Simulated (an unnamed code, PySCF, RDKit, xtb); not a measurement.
**CH4MoO2S2: ranking a sample of isomers**

Which of a sample of isomers of CH4MoO2S2 is the most stable in the gas at 298.15 K, and what are its properties? The sample is small against all isomers, and the most stable one of this formula need not be in it. One structure proposed beforehand is put among the starts (marked given), to see whether the search confirms or beats it.

The funnel: GFN2-xTB relaxations, single points with a density functional, relaxations at PBE0-D4/def2-SVP, harmonic vibrations (at GFN2-xTB), and a last energy at a higher level. All values are calculated.

1 further run of the same task is left out (set aside as unsound or not needed).

## Step 1: Drawing up candidates

Isomers were drawn by moving bonds and hydrogen atoms under normal valences; this is a sample, not all of them. O–O, O–halogen and N–halogen bonds and N–N–N chains are not drawn. That gives 1 candidate.

```
label                    SMILES     spin
 c437  C[O][Mo]([OH])(=[S])=[S]  singlet
```

Candidates are built by distance geometry, with a force field where one applies, in up to four conformers (letters a to d). 6 more come from a given structure, shaken or with two atoms exchanged.

## Step 2: First filter: tight binding

All 9 starts are relaxed the same way. One of them, c518 (given structure with two atoms exchanged), in full:

The input, start.xyz:

```xyz
10
c518
C      0.074100    -1.597400     0.241900
Mo    -1.124100    -0.764500     0.158800
O     -0.465800     1.156500     0.138600
O      1.400500     1.270700    -0.868100
S     -1.815700     2.360400    -0.776500
S     -0.143200     1.802200     2.084200
H     -0.235900    -2.598400     0.454700
H      0.600200    -1.498100    -0.747000
H      0.692800    -1.158600     1.077600
H      1.100200     0.976100    -1.761300
```

Launch:

```
$ xtb start.xyz --gfn 2 --opt
```

What it wrote, shortened:

```text
* xtb version 6.7.1
[...]
          :  # basis functions                  46          :
[...]
          :  # electrons                        38          :
[...]
          :  Hamiltonian                  GFN2-xTB          :
[...]
          :  net charge                          0          :
          :  unpaired electrons                  0          :
[...]
   *** convergence criteria satisfied after 55 iterations ***
[...]
   *** GEOMETRY OPTIMIZATION CONVERGED AFTER 48 ITERATIONS ***
[...]
   *** convergence criteria satisfied after 3 iterations ***
[...]
         ::                     SUMMARY                     ::
         :::::::::::::::::::::::::::::::::::::::::::::::::::::
         :: total energy             -20.951452086819 Eh    ::
         :: gradient norm              0.000804438746 Eh/a0 ::
         :: HOMO-LUMO gap              1.740334346272 eV    ::
         ::.................................................::
         :: SCC energy               -21.064343776201 Eh    ::
         :: -> isotropic ES            0.086258944932 Eh    ::
         :: -> anisotropic ES         -0.007921599680 Eh    ::
         :: -> anisotropic XC          0.009665068381 Eh    ::
         :: -> dispersion             -0.010124744303 Eh    ::
         :: repulsion energy           0.112891689383 Eh    ::
         :: add. restraining           0.000000000000 Eh    ::
         :: total charge               0.000000000000 e     ::
         :::::::::::::::::::::::::::::::::::::::::::::::::::::
[...]
        19        2.0000           -0.3751865             -10.2093 (HOMO)
        20                         -0.3112304              -8.4690 (LUMO)
[...]
     #   Z          covCN         q      C6AA      α(0)
     1   6 C        3.674    -0.215    25.044     7.171
     2  42 Mo       4.341     0.771   347.540    38.343
     3   8 O        1.659    -0.369    20.252     6.075
     4   8 O        1.609    -0.447    21.804     6.302
     5  16 S        1.772    -0.031   142.298    20.078
     6  16 S        0.919    -0.295   151.789    20.839
     7   1 H        0.925     0.085     1.925     2.170
     8   1 H        0.924     0.072     2.060     2.244
     9   1 H        0.924     0.079     1.992     2.207
    10   1 H        0.806     0.349     0.589     1.206
[...]
     #   Z sym  total        # sym  WBO       # sym  WBO       # sym  WBO
 ---------------------------------------------------------------------------
     1   6 C    3.969 --     2 Mo   1.055     7 H    0.935     8 H    0.931
                             9 H    0.926
     2  42 Mo   6.937 --     6 S    2.164     4 O    1.299     5 S    1.205
                             1 C    1.055     3 O    1.009
     3   8 O    2.353 --     5 S    1.188     2 Mo   1.009
     4   8 O    2.357 --     2 Mo   1.299    10 H    0.826
     5  16 S    2.640 --     2 Mo   1.205     3 O    1.188     6 S    0.144
     6  16 S    2.542 --     2 Mo   2.164     5 S    0.144
     7   1 H    0.993 --     1 C    0.935
     8   1 H    0.995 --     1 C    0.931
     9   1 H    0.994 --     1 C    0.926
    10   1 H    0.878 --     4 O    0.826
 ---------------------------------------------------------------------------
[...]
molecular dipole:
                 x           y           z       tot (Debye)
 q only:        1.211      -1.230      -0.948
   full:        1.676      -0.556      -1.848       6.497
molecular quadrupole (traceless):
[...]
          | TOTAL ENERGY              -20.951452086819 Eh   |
          | GRADIENT NORM               0.000804438746 Eh/α |
          | HOMO-LUMO GAP               1.740334346272 eV   |
           -------------------------------------------------
[...]
```

## Step 3: The minima found

9 of the 9 relaxations converged; 4 ended on a minimum already found. 5 distinct structures remain:

```
label    start                    SMILES after     spin  energy (kcal/mol)           note
 c954  altered        C[O][Mo]([OH])(=[S])=[S]  singlet                0.0               
 c774  altered    [CH3][O][MoH]1([S])[O][S]1 ‡  singlet                1.3               
 c518  altered  [CH3][Mo]1([OH])([S])[O][S]1 ‡  singlet               34.1               
 c410  altered    [CH3][S][Mo]([O])([OH])[S] ‡  triplet               61.1               
 c413  altered    [CH2][OH].[OH][Mo]([S])[S] ‡  singlet               69.1  loosely bound
```

‡ marks the bonded skeleton alone, with all bonds drawn single: no Lewis structure was assigned that passes a check against the bond lengths.

GFN2-xTB has no spin polarisation, so it can't rank spin states and is rough for open shells.

## Step 4: Screening with a density functional

A choice of the minima (the low ones first, few conformers of a pattern, up to a cap) and the lowest that fell apart get a single point at r2SCAN-D4/def2-SVP on the tight-binding geometry, and one at HF/STO-3G for comparison. The lowest singlets are also tried as triplets at the same geometry (label ending in t). The first, c954:

The input, input.yaml:

```yaml
crystal:
  periodic: [false, false, false]
  atoms:
    - symbol: C
      position_ang: [-0.130696, -2.061702, -0.197036]
    - symbol: Mo
      position_ang: [-0.040560, 1.015488, 0.203984]
    - symbol: O
      position_ang: [-0.005504, -0.683660, -0.148150]
    - symbol: O
      position_ang: [0.658716, 2.364773, -0.684258]
    - symbol: S
      position_ang: [-2.145247, 1.465148, 0.412273]
    - symbol: S
      position_ang: [0.747954, 1.161510, 2.211265]
    - symbol: H
      position_ang: [-1.199192, -2.320796, -0.249209]
    - symbol: H
      position_ang: [0.388203, -2.464923, -1.076290]
    - symbol: H
      position_ang: [0.306448, -2.491764, 0.717196]
    - symbol: H
      position_ang: [1.008266, 3.145632, -1.124505]
basis:
  gaussian:
    orbitals: def2-SVP
total_charge: 0
hamiltonian:
  xc: {name: r2SCAN}
  dispersion: d4
scf:
  lower_state_search: "off"
output:
  orbitals: {seedname: orbitals}
```

Launch:

```
$ dft run input.yaml --threads 2 --pin off --max-ram 6090MiB --events-out events.jsonl --progress --plain --runs-dir runs
```

What it wrote, shortened:

```text
Warning: RAYON_NUM_THREADS=2 ignored (pool sized by the plan → 2); use --threads N
Functional definition: r2SCAN
  name "r2SCAN"
[...]
1389 factors; their error is unknown
[...]
mean field -28713.03789441 eV, -1055.1846802233 hartree, gradient 7.2e-6 eV, S^2 0.000000; 0 other end points of the search recorded, 0 dependent functions left out
reference -28713.03791694 eV, -1055.1846810513 hartree; 36, 36 occupied and 93, 93 virtual orbitals, 1389 factors
Total energy: -28713.11995108 eV, -1055.1876957503 hartree
Checks for a lower state left out: stability, starts, cluster_reference, orbital_swaps, neighbouring_geometries, increment
```

Run time: 1.6 s. Hardware: 2 threads of AMD EPYC 9R45 (Zen 5), shared host; peak memory 0.18 GiB.

Relative energies in kcal/mol, each column from its lowest structure that stays in one piece:

```
label                          SMILES     spin  GFN2-xTB  HF/STO-3G  r2SCAN-D4/def2-SVP
 c954        C[O][Mo]([OH])(=[S])=[S]  singlet       0.0        0.0                 0.0
 c518  [CH3][Mo]1([OH])([S])[O][S]1 ‡  singlet      34.1       23.8                38.9
c954t        C[O][Mo]([OH])(=[S])=[S]  triplet         –          –                43.6
 c774    [CH3][O][MoH]1([S])[O][S]1 ‡  singlet       1.3       17.2                50.1
 c410    [CH3][S][Mo]([O])([OH])[S] ‡  triplet      61.1       11.9                60.5
c518t  [CH3][Mo]1([OH])([S])[O][S]1 ‡  triplet         –          –                81.3
c774t    [CH3][O][MoH]1([S])[O][S]1 ‡  triplet         –          –                94.6
```

‡ marks the bonded skeleton alone, with all bonds drawn single: no Lewis structure was assigned that passes a check against the bond lengths.

## Step 5: Third filter: density-functional geometries

3 candidates are relaxed at PBE0-D4/def2-SVP (chosen among the lowest in one piece, with other spins of them). The first, c954:

The input, input.yaml:

```yaml
crystal:
  periodic: [false, false, false]
  atoms:
    - {symbol: C, position_ang: [-0.130696, -2.061702, -0.197036]}
    - {symbol: Mo, position_ang: [-0.040560, 1.015488, 0.203984]}
    - {symbol: O, position_ang: [-0.005504, -0.683660, -0.148150]}
    - {symbol: O, position_ang: [0.658716, 2.364773, -0.684258]}
    - {symbol: S, position_ang: [-2.145247, 1.465148, 0.412273]}
    - {symbol: S, position_ang: [0.747954, 1.161510, 2.211265]}
    - {symbol: H, position_ang: [-1.199192, -2.320796, -0.249209]}
    - {symbol: H, position_ang: [0.388203, -2.464923, -1.076290]}
    - {symbol: H, position_ang: [0.306448, -2.491764, 0.717196]}
    - {symbol: H, position_ang: [1.008266, 3.145632, -1.124505]}
basis:
  gaussian:
    orbitals: def2-SVP
hamiltonian:
  xc: pbe0
  dispersion: d4
scf:
  lower_state_search: "off"
relax:
  f_tol: 0.006
```

Launch:

```
$ dft run input.yaml --threads 2 --pin off --max-ram 6090MiB --events-out events.jsonl --progress --plain --runs-dir runs
```

What it wrote, shortened:

```text
Warning: RAYON_NUM_THREADS=2 ignored (pool sized by the plan → 2); use --threads N
[...]
Functional definition: PBE0
  name "PBE0"
[...]
1371 factors; integrals over basis functions are off by at most 3.4e-4 eV
[...]
mean field -28701.90005498 eV, -1054.7753721739 hartree, gradient 5.3e-6 eV, S^2 0.000000; 0 other end points of the search recorded, 0 dependent functions left out
[...]
reference -28701.90010532 eV, -1054.7753740240 hartree; 36, 36 occupied and 93, 93 virtual orbitals, 1371 factors
relax step   1: F+E_penalty+E_count = -28702.19225395 eV  Δ(F+E_penalty+E_count) = +0.000e0 eV  max|allowed force component| = 4.490e0 eV/Å  Δτ_max = 0.0000 Å  (18 SCF iters, accepted)
[...]
relax step   3: F+E_penalty+E_count = -28702.66948368 eV  Δ(F+E_penalty+E_count) = -6.366e-2 eV  max|allowed force component| = 3.725e-1 eV/Å  Δτ_max = 0.1666 Å  (24 SCF iters, accepted)
[...]
Atom 1 at    -0.052650     1.010538     0.226343 Å, force    -0.000981    -0.001970    -0.000895 eV/Å
Atom 2 at     0.175363    -0.678509    -0.427515 Å, force    -0.000845     0.005005    -0.000220 eV/Å
Atom 3 at     0.776014     2.242786    -0.881418 Å, force     0.001285    -0.002041     0.000527 eV/Å
Atom 4 at    -2.120423     1.412134     0.372336 Å, force     0.001444    -0.001212    -0.000270 eV/Å
Atom 5 at     0.752147     1.102802     2.176515 Å, force    -0.000132    -0.002145    -0.000627 eV/Å
Atom 6 at    -1.222210    -2.169057    -0.178443 Å, force     0.000861    -0.001593     0.000328 eV/Å
Atom 7 at     0.308776    -2.629399    -0.996761 Å, force     0.000370    -0.000101     0.000313 eV/Å
Atom 8 at     0.291300    -2.344141     0.776274 Å, force    -0.000488    -0.001196    -0.000601 eV/Å
Atom 9 at     0.809523     3.203785    -0.811512 Å, force    -0.000230     0.003494    -0.001135 eV/Å
Dipole moment:     0.142347    -0.213360    -0.286171 e Å
Checks for a lower state left out: stability, starts, cluster_reference, orbital_swaps, neighbouring_geometries, increment
```

Run time: 20 s. Hardware: 2 threads of AMD EPYC 9R45 (Zen 5), shared host; peak memory 0.3 GiB.

Energy change by step (eV): 0.0000, -0.4136, -0.4772, -0.4990, -0.5631, -0.6093, -0.6486, -0.6525, -0.6526, -0.6527.

After the run. Bond lengths: C1–O3 1.397 Å, Mo2–O3 1.825 Å, Mo2–O4 1.853 Å, Mo2–S5 2.111 Å, Mo2–S6 2.112 Å, C1–H7 1.103 Å, C1–H8 1.101 Å, C1–H9 1.103 Å, O4–H10 0.964 Å. Some angles: C1–O3–Mo2 143.2°, O3–Mo2–O4 110.2°, O3–Mo2–S5 108.8°, O3–Mo2–S6 108.9°, O4–Mo2–S5 110.7°, O4–Mo2–S6 110.7°, S5–Mo2–S6 107.5°, O3–C1–H7 110.3°, O3–C1–H8 108.7°, O3–C1–H9 110.3°.

## Step 6: The relaxed candidates

```
label     spin  r2SCAN-D4/def2-SVP (kcal/mol)  PBE0-D4/def2-SVP, relaxed (kcal/mol)  time
 c954  singlet                            0.0                                   0.0  20 s
c954t  triplet                           43.6                                  31.7  60 s
 c518  singlet                           38.9                                  42.7  38 s
```

c954: Bond lengths: C1–O3 1.397 Å, Mo2–O3 1.825 Å, Mo2–O4 1.853 Å, Mo2–S5 2.111 Å, Mo2–S6 2.112 Å, C1–H7 1.103 Å, C1–H8 1.101 Å, C1–H9 1.103 Å, O4–H10 0.964 Å. Some angles: C1–O3–Mo2 143.2°, O3–Mo2–O4 110.2°, O3–Mo2–S5 108.8°, O3–Mo2–S6 108.9°, O4–Mo2–S5 110.7°, O4–Mo2–S6 110.7°, S5–Mo2–S6 107.5°, O3–C1–H7 110.3°, O3–C1–H8 108.7°, O3–C1–H9 110.3°.

c954t: Bond lengths: C1–O3 1.405 Å, Mo2–O3 1.834 Å, Mo2–O4 1.857 Å, Mo2–S5 2.193 Å, Mo2–S6 2.193 Å, C1–H7 1.102 Å, C1–H8 1.101 Å, C1–H9 1.102 Å, O4–H10 0.967 Å. Some angles: C1–O3–Mo2 135.9°, O3–Mo2–O4 119.8°, O3–Mo2–S5 110.4°, O3–Mo2–S6 110.4°, O4–Mo2–S5 113.5°, O4–Mo2–S6 113.5°, S5–Mo2–S6 83.6°, O3–C1–H7 110.4°, O3–C1–H8 108.7°, O3–C1–H9 110.4°.

c518: Bond lengths: C1–Mo2 2.125 Å, Mo2–O3 1.878 Å, Mo2–O4 1.846 Å, Mo2–S5 2.324 Å, O3–S5 1.700 Å, Mo2–S6 2.093 Å, C1–H7 1.097 Å, C1–H8 1.100 Å, C1–H9 1.102 Å, O4–H10 0.966 Å. Some angles: C1–Mo2–O3 131.0°, C1–Mo2–O4 95.2°, C1–Mo2–S5 84.9°, C1–Mo2–S6 96.3°, O3–Mo2–O4 110.5°, O3–Mo2–S5 46.2°, O3–Mo2–S6 108.3°, O4–Mo2–S5 125.6°, O4–Mo2–S6 114.9°, S5–Mo2–S6 119.1°.

## Step 7: Are they minima? Harmonic frequencies

The lowest few in one piece go on as finalists. In this search the thermal terms come from GFN2-xTB at its own nearest minimum. The first, c954:

The input, start.xyz:

```xyz
10
c954
C     -0.129454    -2.021234    -0.190551
Mo    -0.052650     1.010538     0.226343
O      0.175363    -0.678509    -0.427515
O      0.776014     2.242786    -0.881418
S     -2.120423     1.412134     0.372336
S      0.752147     1.102802     2.176515
H     -1.222210    -2.169057    -0.178443
H      0.308776    -2.629399    -0.996761
H      0.291300    -2.344141     0.776274
H      0.809523     3.203785    -0.811512
```

Launch:

```
$ xtb start.xyz --gfn 2 --ohess tight
```

What it wrote, shortened:

```text
* xtb version 6.7.1
[...]
          :  # basis functions                  46          :
[...]
          :  # electrons                        38          :
[...]
          :  Hamiltonian                  GFN2-xTB          :
[...]
          :  net charge                          0          :
          :  unpaired electrons                  0          :
[...]
   *** convergence criteria satisfied after 16 iterations ***
[...]
   *** GEOMETRY OPTIMIZATION CONVERGED AFTER 19 ITERATIONS ***
[...]
   *** convergence criteria satisfied after 3 iterations ***
[...]
         ::                     SUMMARY                     ::
         :::::::::::::::::::::::::::::::::::::::::::::::::::::
         :: total energy             -21.005790585670 Eh    ::
         :: gradient norm              0.000499334686 Eh/a0 ::
         :: HOMO-LUMO gap              2.047644648993 eV    ::
         ::.................................................::
         :: SCC energy               -21.133335338563 Eh    ::
         :: -> isotropic ES            0.088800838155 Eh    ::
         :: -> anisotropic ES         -0.000616608867 Eh    ::
         :: -> anisotropic XC          0.003615870474 Eh    ::
         :: -> dispersion             -0.009081260765 Eh    ::
         :: repulsion energy           0.127544752894 Eh    ::
         :: add. restraining           0.000000000000 Eh    ::
         :: total charge              -0.000000000000 e     ::
         :::::::::::::::::::::::::::::::::::::::::::::::::::::
[...]
        19        2.0000           -0.3782232             -10.2920 (HOMO)
        20                         -0.3029738              -8.2443 (LUMO)
[...]
molecular dipole:
                 x           y           z       tot (Debye)
 q only:        0.839      -0.968      -1.512
   full:        1.482      -0.985      -2.546       7.896
molecular quadrupole (traceless):
[...]
          | TOTAL ENERGY              -21.005790585674 Eh   |
          | TOTAL ENTHALPY            -20.940385794493 Eh   |
          | TOTAL FREE ENERGY         -20.987173618829 Eh   |
          | GRADIENT NORM               0.000499410725 Eh/α |
[...]
```

## Step 8: Zero-point energy and free-energy terms

As xtb prints them, at 298.15 K, with its own treatment of low modes:

```
label                          SMILES     spin  lowest mode (cm⁻¹)  zero-point (kcal/mol)  G − E (kcal/mol)
 c954        C[O][Mo]([OH])(=[S])=[S]  singlet                  61                   34.5              11.7
c954t        C[O][Mo]([OH])(=[S])=[S]  triplet                  72                   34.5              11.8
 c518  [CH3][Mo]1([OH])([S])[O][S]1 ‡  singlet                 108                   33.4              11.6
```

‡ marks the bonded skeleton alone, with all bonds drawn single: no Lewis structure was assigned that passes a check against the bond lengths.

## Step 9: Last filter: a higher level

Single points at CCSD(T)/def2-SVP + MP2/def2-TZVPP - MP2/def2-SVP on the refined geometries decide the order.

c954, CCSD(T)/def2-SVP:

The input, input.yaml:

```yaml
crystal:
  periodic: [false, false, false]
  atoms:
    - symbol: C
      position_ang: [-0.129454, -2.021234, -0.190551]
    - symbol: Mo
      position_ang: [-0.052650, 1.010538, 0.226343]
    - symbol: O
      position_ang: [0.175363, -0.678509, -0.427515]
    - symbol: O
      position_ang: [0.776014, 2.242786, -0.881418]
    - symbol: S
      position_ang: [-2.120423, 1.412134, 0.372336]
    - symbol: S
      position_ang: [0.752147, 1.102802, 2.176515]
    - symbol: H
      position_ang: [-1.222210, -2.169057, -0.178443]
    - symbol: H
      position_ang: [0.308776, -2.629399, -0.996761]
    - symbol: H
      position_ang: [0.291300, -2.344141, 0.776274]
    - symbol: H
      position_ang: [0.809523, 3.203785, -0.811512]
basis:
  gaussian:
    orbitals: def2-SVP
correlation:
  method: ccsd_t
  frozen_orbitals: {O: 1, C: 1, S: 5, H: 0, Mo: 0}
```

Launch:

```
$ dft run input.yaml --threads 2 --pin off --max-ram 6090MiB --events-out events.jsonl --progress --plain --runs-dir runs
```

What it wrote, shortened:

```text
Warning: RAYON_NUM_THREADS=2 ignored (pool sized by the plan → 2); use --threads N
Functional definition: HF
  name "HF"
[...]
1253 factors; integrals over basis functions are off by at most 1.2e-3 eV
[...]
mean field -28630.65280219 eV, -1052.1570839270 hartree, gradient 3.1e-6 eV, S^2 0.000000; 2 other end points of the search recorded, 0 dependent functions left out; unrestricted orbitals would lower it
13 core orbitals not correlated: weight in the atoms' cores, before any rotation towards them, 1.000 or more for the frozen orbitals, at most 0.000 for the correlated occupied ones
reference -28630.65280219 eV, -1052.1570839270 hartree; 23, 23 occupied and 93, 93 virtual orbitals, 1253 factors
second order -33.99276868 eV of doubles, -0.00000000 eV of singles
cycle   1  -30.07549650 eV  change     3.9e0 eV  update   3.7e-1
[...]
cycle  13  -32.63920863 eV  change   -4.7e-5 eV  update   1.4e-5
perturbative correction -1.86479440 eV, -0.0685299301 hartree
Total energy: -28665.15680522 eV, -1053.4250826506 hartree
```

It took 21 s on 2 threads of AMD EPYC 9R45 (Zen 5), shared host; peak memory 0.93 GiB.

(Part 1 of 2 ends here.)
